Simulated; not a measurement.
# MgInN4: one candidate structure, part 3 of 3

Where does MgInN4 go from the start given, RbAlF4 type (P4/mmm, No. 123)?

DFT PBE, scalar-relativistic, plane waves, PAW. Earlier steps stand in the parts before.

## (4) Relaxing cell and atoms

input.yaml

```yaml
crystal:
  lattice:
    - [4.2469163826, 0.0, 0.0]
    - [0.0, 4.2469163826, 0.0]
    - [0.0, 0.0, 5.2634973918]
  atoms:
    - { symbol: Mg, position: [0.0, 0.0, 0.0] }
    - { symbol: In, position: [0.5, 0.5, 0.5] }
    - { symbol: "N", position: [0.5, 0.0, 0.0] }
    - { symbol: "N", position: [0.0, 0.5, 0.0] }
    - { symbol: "N", position: [0.0, 0.0, 0.3935776822] }
    - { symbol: "N", position: [0.0, 0.0, 0.6064223178] }
basis:
  ecutwfc: 420
kpoints:
  mp_grid: { grid: [10, 10, 8] }
hamiltonian:
  xc: pbe
scf:
  occupations: { method: gaussian, width: 0.1 }
output:
  forces: true
  stress: true
  eigenvalues: true
relax:
  adjacent_minimum: "off"
  f_tol: 0.01
  max_steps: 80
  cell: { stress_tol: 0.05 }
```

Run with:

```
> dft run input.yaml --threads 1 --pin off --max-ram 2560MiB --backend cpu --events-out ev --progress --plain --runs-dir out
```

Output:

```text
Warning: RAYON_NUM_THREADS=1 ignored (pool sized by the plan → 1); use --threads N
Engine: dft, aarch64-unknown-linux-gnu
Pseudopotentials: kind: paw
Pseudopotential: Mg, paw, valence charge 10, recommended cutoff 420 eV (normal), Mg.paw
Pseudopotential: In, paw, valence charge 13, recommended cutoff 420 eV (normal), In.paw
Pseudopotential: N, paw, valence charge 5, recommended cutoff 420 eV (normal), N.paw
Functional definition: PBE
  parameter kappa = 0.804
  parameter beta = 0.06672455060314922
  exchange = pbe_x(kappa = kappa, mu = beta*pi^2/3)
  correlation = pbe_c(beta = beta)
Crystal: 6 atoms, lattice volume = 94.934 Å³
Basis set: ecut = 420 eV, 1833 PW (Γ), exchange–correlation on 60×60×72 points (8 copies of the dense FFT grid, shifted against one another)
Bands: 28, of which v1, the nominal top of the filled ones, is band 22 counted from 1 (21 counted from 0)
Symmetry: 16 space group operations
Space group: P4/mmm (ITA 123), of the structure as read, at distance tolerance 4.6e-5 Å
k-points: 105 of 800
Non-local potential: Mg, projectors of the file, l = 0: 3, l = 1: 2, l = 2: 1
Non-local potential: In, projectors of the file, l = 0: 2, l = 1: 2, l = 2: 2, l = 3: 2
Non-local potential: N, projectors of the file, l = 0: 2, l = 1: 2, l = 2: 1
PAW form: soft (Blöchl's): semilocal exchange-correlation on the pseudo side does not see the compensation charge
PAW one-centre angular grid: Mg, 110 points (default); XC on 64 Gauss nodes
PAW one-centre angular grid: In, 590 points (default); XC on 64 Gauss nodes
PAW one-centre angular grid: N, 110 points (default); XC on 64 Gauss nodes
Initial density: superposition of atomic densities (neutral atoms: chi_scale 0, normalization atom), corrected by the library's trained network
Initial wavefunctions: pseudopotential atomic-orbital guess
Functional: x = pbe(κ = 0.804, μ = 0.2195149727645171), c = pbe(β = 0.06672455060314922)
SCF iter   1: F=—  HF=-9050.938719 eV  |F-HF|=—  |Δ(HF+E_count)|=         —  Δρ=1.19e-2  dr2=1.24e-1  ethr=1.77e-3  ⟨swp⟩=6.7  Hψ=14141  notcnv=0
preconditioner: auto → Kerker (q_TF=auto, 2.391 Å⁻¹)  [metal: Δε(μ)=0.025 eV  Ē_g=10.860 eV  σ=0.100 eV  W_gap=0.14  n_scr=20 (ndim 8)  ℏωp=21.9 eV  f_vac=0.000  D(μ)=3.77/eV (n_scr^D=28)]
SCF iter   2: F=—  HF=-9050.917675 eV  |F-HF|=—  |Δ(HF+E_count)|=   2.10e-2  Δρ=5.54e-3  dr2=4.35e-2  ethr=2.88e-4  ⟨swp⟩=1.0  Hψ=3783  notcnv=0
SCF iter   3: F=—  HF=-9050.906764 eV  |F-HF|=—  |Δ(HF+E_count)|=   1.09e-2  Δρ=1.60e-3  dr2=3.67e-3  ethr=1.01e-4  ⟨swp⟩=2.0  Hψ=3703  notcnv=0  defer=3
SCF iter   4: F=—  HF=-9050.906058 eV  |F-HF|=—  |Δ(HF+E_count)|=   7.06e-4  Δρ=3.92e-4  dr2=1.70e-4  ethr=8.53e-6  ⟨swp⟩=2.3  Hψ=4631  notcnv=0  defer=4
SCF iter   5: F=—  HF=-9050.906044 eV  |F-HF|=—  |Δ(HF+E_count)|=   1.44e-5  Δρ=1.29e-4  dr2=2.34e-5  ethr=3.94e-7  ⟨swp⟩=2.0  Hψ=4859  notcnv=0  defer=6
SCF iter   6: F=—  HF=-9050.905405 eV  |F-HF|=—  |Δ(HF+E_count)|=   6.39e-4  Δρ=4.05e-5  dr2=2.80e-6  ethr=5.45e-8  ⟨swp⟩=2.0  Hψ=5025  notcnv=0  defer=25
SCF iter   7: F=—  HF=-9050.905405 eV  |F-HF|=—  |Δ(HF+E_count)|=   2.52e-7  Δρ=1.27e-5  dr2=2.06e-7  ethr=6.52e-9  ⟨swp⟩=2.0  Hψ=3891  notcnv=0  defer=27
SCF iter   8: F=-9050.905405 eV  HF=-9050.905405 eV  |F-HF|=7.47e-9  |Δ(HF+E_count)|=   1.43e-8  Δρ=4.47e-6  dr2=2.75e-8  ethr=2.33e-10  ⟨swp⟩=9.0  Hψ=12083  notcnv=0
SCF 1 converged in 8 iterations: F = -9050.905405 eV  dr2 = 2.75e-8
relax step   1: F+E_penalty+E_count = -9050.90540517 eV  Δ(F+E_penalty+E_count) = +0.000e0 eV  max|allowed force component| = 2.351e-2 eV/Å  Δτ_max = 0.0000 Å  P = +0.142 GPa  Ω = 94.934 Å³  (8 SCF iters, dr2 threshold 1.00e-7 eV, accepted)
Crystal: 6 atoms, lattice volume = 95.140 Å³
Basis set: ecut = 420 eV, 1849 PW (Γ), exchange–correlation on 60×60×72 points (8 copies of the dense FFT grid, shifted against one another)
Initial density: handed on by an earlier stage of this run
Initial wavefunctions: those handed on with the density
iter 1 solved again at ethr=1.51e-7 eV; its pass at ethr=3.10e-3 eV (dr2=6.51e-5 eV) is discarded
SCF iter   1: F=—  HF=-9050.905948 eV  |F-HF|=—  |Δ(HF+E_count)|=         —  Δρ=2.44e-4  dr2=5.39e-5  ethr=1.51e-7  ⟨swp⟩=2.2  Hψ=14672  notcnv=0
preconditioner: auto → Kerker (q_TF=auto, 2.390 Å⁻¹)  [metal: Δε(μ)=0.001 eV  Ē_g=10.769 eV  σ=0.100 eV  W_gap=0.01  n_scr=20 (ndim 8)  ℏωp=21.9 eV  f_vac=0.001  D(μ)=4.05/eV (n_scr^D=28)]
SCF iter   2: F=—  HF=-9050.905290 eV  |F-HF|=—  |Δ(HF+E_count)|=   6.58e-4  Δρ=1.17e-4  dr2=1.77e-5  ethr=1.25e-7  ⟨swp⟩=2.0  Hψ=4823  notcnv=0
SCF iter   3: F=—  HF=-9050.905287 eV  |F-HF|=—  |Δ(HF+E_count)|=   3.56e-6  Δρ=3.53e-5  dr2=1.72e-6  ethr=4.11e-8  ⟨swp⟩=2.0  Hψ=4063  notcnv=0
iter 4 did not close the SCF: its close was put off for the readings that it lacked (scf_convergence_deferred on its scf_iter line)
SCF iter   4: F=-9050.905287 eV  HF=-9050.905287 eV  |F-HF|=1.01e-7  |Δ(HF+E_count)|=   1.54e-7  Δρ=1.19e-5  dr2=2.12e-7  ethr=4.00e-9  ⟨swp⟩=2.4  Hψ=4568  notcnv=0
iter 5 did not close the SCF: its close was put off for the readings that it lacked (scf_convergence_deferred on its scf_iter line)
SCF iter   5: F=-9050.905287 eV  HF=-9050.905287 eV  |F-HF|=5.63e-9  |Δ(HF+E_count)|=   1.43e-8  Δρ=4.41e-6  dr2=2.68e-8  ethr=4.93e-10  ⟨swp⟩=2.6  Hψ=5028  notcnv=0
SCF iter   6: F=-9050.905287 eV  HF=-9050.905287 eV  |F-HF|=7.97e-10  |Δ(HF+E_count)|=   3.19e-9  Δρ=1.56e-6  dr2=3.16e-9  ethr=6.24e-11  ⟨swp⟩=2.0  Hψ=9334  notcnv=0
SCF 2 converged in 6 iterations: F = -9050.905287 eV  dr2 = 3.16e-9
relax step   2: F+E_penalty+E_count = -9050.90528663 eV  Δ(F+E_penalty+E_count) = +1.185e-4 eV  max|allowed force component| = 4.578e-3 eV/Å  Δτ_max = 0.0001 Å  P = +0.033 GPa  Ω = 95.140 Å³  energy of the carried Pulay correction = -4.915e-4 eV  (6 SCF iters, dr2 threshold 2.41e-7 eV, accepted)
Crystal: 6 atoms, lattice volume = 95.229 Å³
iter 1 solved again at ethr=5.44e-8 eV; its pass at ethr=3.10e-3 eV (dr2=2.34e-5 eV) is discarded
SCF iter   1: F=—  HF=-9050.905829 eV  |F-HF|=—  |Δ(HF+E_count)|=         —  Δρ=1.90e-4  dr2=2.06e-5  ethr=5.44e-8  ⟨swp⟩=3.0  Hψ=15179  notcnv=0
preconditioner: auto → Kerker (q_TF=auto, 2.390 Å⁻¹)  [metal: Δε(μ)=0.001 eV  Ē_g=10.770 eV  σ=0.100 eV  W_gap=0.01  n_scr=18 (ndim 8)  ℏωp=21.9 eV  f_vac=0.001  D(μ)=4.05/eV (n_scr^D=28)]
SCF iter   2: F=—  HF=-9050.905180 eV  |F-HF|=—  |Δ(HF+E_count)|=   6.49e-4  Δρ=9.98e-5  dr2=6.60e-6  ethr=4.79e-8  ⟨swp⟩=2.0  Hψ=5034  notcnv=0
SCF iter   3: F=—  HF=-9050.905179 eV  |F-HF|=—  |Δ(HF+E_count)|=   7.90e-7  Δρ=2.26e-5  dr2=3.74e-7  ethr=1.53e-8  ⟨swp⟩=2.3  Hψ=4130  notcnv=0
SCF iter   4: F=—  HF=-9050.905179 eV  |F-HF|=—  |Δ(HF+E_count)|=   6.37e-8  Δρ=6.59e-6  dr2=6.92e-8  ethr=8.70e-10  ⟨swp⟩=2.9  Hψ=5407  notcnv=0
iter 5 did not close the SCF: its close was put off for the readings that it lacked (scf_convergence_deferred on its scf_iter line)
SCF iter   5: F=-9050.905179 eV  HF=-9050.905179 eV  |F-HF|=1.15e-10  |Δ(HF+E_count)|=   8.47e-9  Δρ=2.26e-6  dr2=8.78e-9  ethr=1.61e-10  ⟨swp⟩=2.2  Hψ=5006  notcnv=0
SCF iter   6: F=-9050.905179 eV  HF=-9050.905179 eV  |F-HF|=1.13e-10  |Δ(HF+E_count)|=   2.44e-9  Δρ=9.63e-7  dr2=1.05e-9  ethr=2.04e-11  ⟨swp⟩=2.1  Hψ=10503  notcnv=0
SCF 3 converged in 6 iterations: F = -9050.905179 eV  dr2 = 1.05e-9
relax step   3: F+E_penalty+E_count = -9050.90517890 eV  Δ(F+E_penalty+E_count) = +1.077e-4 eV  max|allowed force component| = 6.559e-3 eV/Å  Δτ_max = 0.0004 Å  P = -0.014 GPa  Ω = 95.229 Å³  energy of the carried Pulay correction = -7.034e-4 eV  (6 SCF iters, dr2 threshold 4.76e-8 eV, accepted)
Initial wavefunctions: pseudopotential atomic-orbital guess (no wavefunctions were taken with the density)
iter 1 solved again at ethr=5.54e-8 eV; its pass at ethr=3.10e-3 eV (dr2=2.38e-5 eV) is discarded
SCF iter   1: F=—  HF=-9050.906571 eV  |F-HF|=—  |Δ(HF+E_count)|=         —  Δρ=2.80e-5  dr2=1.52e-7  ethr=5.54e-8  ⟨swp⟩=3.4  Hψ=21932  notcnv=0
preconditioner: auto → Kerker (q_TF=auto, 2.390 Å⁻¹)  [metal: Δε(μ)=0.001 eV  Ē_g=10.770 eV  σ=0.100 eV  W_gap=0.01  n_scr=18 (ndim 8)  ℏωp=21.9 eV  f_vac=0.001  D(μ)=4.04/eV (n_scr^D=28)]
SCF iter   2: F=—  HF=-9050.905927 eV  |F-HF|=—  |Δ(HF+E_count)|=   6.43e-4  Δρ=1.27e-5  dr2=1.99e-8  ethr=3.54e-10  ⟨swp⟩=3.0  Hψ=6208  notcnv=0
SCF iter   3: F=—  HF=-9050.905928 eV  |F-HF|=—  |Δ(HF+E_count)|=   5.00e-7  Δρ=6.81e-6  dr2=6.50e-9  ethr=4.62e-11  ⟨swp⟩=2.8  Hψ=5273  notcnv=0
SCF iter   4: F=—  HF=-9050.905928 eV  |F-HF|=—  |Δ(HF+E_count)|=   1.87e-7  Δρ=4.71e-7  dr2=1.63e-10  ethr=1.51e-11  ⟨swp⟩=2.0  Hψ=5084  notcnv=0
iter 5 did not close the SCF: its close was put off for the readings that it lacked (scf_convergence_deferred on its scf_iter line)
SCF iter   5: F=-9050.905928 eV  HF=-9050.905928 eV  |F-HF|=1.27e-11  |Δ(HF+E_count)|=  1.11e-10  Δρ=1.73e-7  dr2=2.72e-11  ethr=1.00e-12  ⟨swp⟩=1.0  Hψ=2940  notcnv=0
SCF iter   6: F=-9050.905928 eV  HF=-9050.905928 eV  |F-HF|=1.82e-12  |Δ(HF+E_count)|=  1.27e-11  Δρ=5.80e-8  dr2=3.10e-12  ethr=1.00e-12  ⟨swp⟩=3.0  Hψ=10280  notcnv=0
SCF 4 converged in 6 iterations: F = -9050.905928 eV  dr2 = 3.10e-12
relax step   4: F+E_penalty+E_count = -9050.90592811 eV  Δ(F+E_penalty+E_count) = -7.492e-4 eV  max|allowed force component| = 6.248e-3 eV/Å  Δτ_max = 0.0000 Å  P = -0.004 GPa  Ω = 95.229 Å³  stress off target by 4.68e-2 GPa  SCF on the basis re-selected at this cell (its energy is not comparable with the rows above)  (6 SCF iters)
basis re-selected at this cell: Δ(F+E_penalty+E_count) = -7.492e-4 eV, ΔP = +0.010 GPa vs the last step (what re-selecting the basis moved, of the pressure what is left beyond the Pulay correction that the steps carried, after the strain that the cell walked since its last selection, with what the two solves' SCF thresholds leave and, on support functions, any second-order correction that the steps lacked; it is no measure of the basis error at this ecutwfc). This SCF's stress stands 4.68e-2 GPa from its target on what of the cell is left free (relax.cell.stress_tol is 5.00e-2 GPa) and its largest allowed force component is 6.25e-3 eV/Å (relax.f_tol is 1.00e-2 eV/Å): within both
SCF converged after 6 iterations
Free energy (F): -9050.905928 eV
Harris-Foulkes:  -9050.905928 eV  (|F-HF|=1.82e-12)
Internal energy: -9050.885704 eV  (E = F + TS)
E sigma→0 (E₀):  -9050.895816 eV
Entropy (-TS):   -0.020224 eV (-3.371 meV/atom)
Fermi energy:    4.951996 eV
--- Per-component energies (eV) ---
  E_band       = -488.620460
  E_kinetic    = 813.963431
  E_local      = -3853.729194  (includes V_loc(G=0)·N_el)
  E_nonlocal   = 650.290079
  E_hartree    = 1362.475846
  E_xc         = -476.483548
  E_vxc        = -430.116615  (∫ρ·V_xc dr)
  E_paw        = -4947.430231  (= ΣΔE_a)
  E_vpaw       = -393.980197  (= ΣTr[D̂ρ^β])
  E_aug_tail   = 0.000370  (compensation charges beyond the density's cutoff)
  E_ewald      = -2599.972458
  E_smearing   = -0.020224  (= −TS)
  E_closure    = -0.000000  (closes the sum)
  Σ components = -9050.905928   (vs F -9050.905928, Δ=0.00e0)
--- Forces (eV/Å), atoms counted from 1 ---
  atom   1  Mg     0.00000000     0.00000000     0.00000000
  atom   2  In    -0.00000000    -0.00000000    -0.00000000
  atom   3  N     -0.00000000    -0.00000000    -0.00000000
  atom   4  N     -0.00000000     0.00000000     0.00000000
  atom   5  N      0.00000000     0.00000000    -0.00624771
  atom   6  N     -0.00000000     0.00000000     0.00624771
  max |Σ_I F_I| component: 2.32e-28 eV/Å
--- Stress (GPa, compression-positive) ---
        0.017532      -0.000000       0.000000
       -0.000000       0.017532       0.000000
        0.000000       0.000000      -0.046795
  P = ⅓ Tr σ = -0.0039 GPa (-0.039 kbar)
--- Band table (eV; the first three rows and the last of 105) ---
  k-point 0: bands = ["-68.1344", "-34.9917", "-34.8483", "-34.8483", "-18.9385", "-9.0902", "-9.0685", "-8.9412", "-8.9412", "-8.9362", "-7.6644", "-6.2512", "-5.4497", "-2.7260", "-2.7260", "-2.1707", "1.6421", "3.2146", "3.2146", "3.8101", "5.1318", "5.5677", "5.5677", "6.4437", "6.4437", "10.3103", "10.5437", "10.5437"]
  k-point 1: bands = ["-68.1344", "-34.9917", "-34.8483", "-34.8483", "-18.9375", "-9.0898", "-9.0685", "-8.9414", "-8.9414", "-8.9348", "-7.6903", "-6.2516", "-5.4001", "-2.7219", "-2.7219", "-2.2224", "1.5760", "3.1680", "3.1680", "4.0235", "5.1108", "5.5623", "5.5623", "6.5436", "6.5436", "9.9865", "10.4756", "10.4756"]
  k-point 2: bands = ["-68.1344", "-34.9918", "-34.8483", "-34.8483", "-18.9353", "-9.0887", "-9.0685", "-8.9420", "-8.9420", "-8.9311", "-7.7501", "-6.2524", "-5.2789", "-2.7116", "-2.7116", "-2.3533", "1.4590", "3.0620", "3.0620", "4.5345", "5.0623", "5.5598", "5.5598", "6.7731", "6.7731", "9.2882", "10.3114", "10.3114"]
  k-point 104: bands = ["-68.1343", "-34.9917", "-34.8492", "-34.8492", "-18.9146", "-9.0697", "-9.0323", "-8.9672", "-8.9672", "-8.9120", "-6.7720", "-6.7720", "-5.5844", "-3.0121", "-3.0121", "-2.0283", "2.1076", "2.3874", "2.6086", "4.3765", "4.3765", "5.2045", "6.2091", "6.3741", "6.3741", "9.0471", "9.0471", "10.2859"]
--- Relaxed structure (3 steps of the walk, 3 accepted, 1 SCFs on fresh bases) ---
  F+E_penalty+E_count = -9050.90592811 eV   max|allowed force component| = 6.248e-3 eV/Å   (the final SCF, on the basis selected at the relaxed cell)
  cell:  # Å, volume = 95.2288 Å³
    - [4.25627922498594, 8.964861601657034e-35, 0.0]
    - [8.964861601657034e-35, 4.25627922498594, 0.0]
    - [0.0, 0.0, 5.2566408756726135]
  atoms:
    - { symbol: Mg, position: [-9.226257712053494e-38, 5.5357546272320954e-39, 1.2874070363540297e-21] }
    - { symbol: In, position: [0.49999999999999994, 0.49999999999999994, 0.5] }
    - { symbol: N, position: [0.49999999999999994, 1.6607263881696326e-38, 1.2874070363540297e-21] }
    - { symbol: N, position: [-1.8083465115624842e-36, 0.49999999999999994, 1.2874070363540297e-21] }
    - { symbol: N, position: [-1.1440559562946332e-37, -4.982179164508887e-38, 0.39349344904590233] }
    - { symbol: N, position: [-1.1440559562946332e-37, -2.767877313616048e-38, 0.6065065509540978] }
```

Wall time 66 s (1 thread of Arm Neoverse V1, shared host); peak memory 0.5 GiB.

Step by step:

| step | energy from step 1 (eV/cell) | largest force component (eV/Å) | pressure (GPa) | volume (Å³) |
| --- | --- | --- | --- | --- |
| 1 | 0.0000 | 0.0235 | 0.14 | 94.93 |
| 2 | 0.0001 | 0.0046 | 0.03 | 95.14 |
| 3 | 0.0002 | 0.0066 | -0.01 | 95.23 |
| 4 | -0.0005 | 0.0062 | 0.00 | 95.23 |

Step 1 is the start. Step 4 repeats the geometry before it on a plane-wave basis chosen anew for that cell, so its energy need not be comparable with the rows above.

|  | before | after | change |
| --- | --- | --- | --- |
| a (Å) | 4.247 | 4.256 | +0.2 % |
| b (Å) | 4.247 | 4.256 | +0.2 % |
| c (Å) | 5.263 | 5.257 | -0.1 % |
| volume (Å³/atom) | 15.82 | 15.87 | +0.3 % |
| shortest distance (Å) | 1.120 | 1.120 | -0.1 % |
| space group (0.01 Å) | P4/mmm | P4/mmm | same |

The run keeps the 16 symmetry operations of the start, so it could not have lowered the symmetry.

## (5) Results

The summary covers parts 1 to 3. Changes of volume or cell count from the first structure of part 1.

Formation energies count from the elements, computed with the same settings in runs not shown here.

| quantity | value |
| --- | --- |
| cell | a = 4.256 Å, b = 4.256 Å, c = 5.257 Å, α = 90.00°, β = 90.00°, γ = 90.00° |
| space group | P4/mmm (No. 123) |
| volume | 15.87 Å³/atom |
| gap on the mesh | none (metal) |
| formation energy from the elements | +1.134 eV/atom |

**Reading.** The space group stayed P4/mmm, and from the first guess the volume went from 10.92 to 15.87 Å³/atom. The formation energy of +1.13 eV/atom is positive, so the elements lie lower than this structure; another structure of the compound can lie lower. The final runs have no spin polarisation, so no magnetic state was tried and one may lie lower.
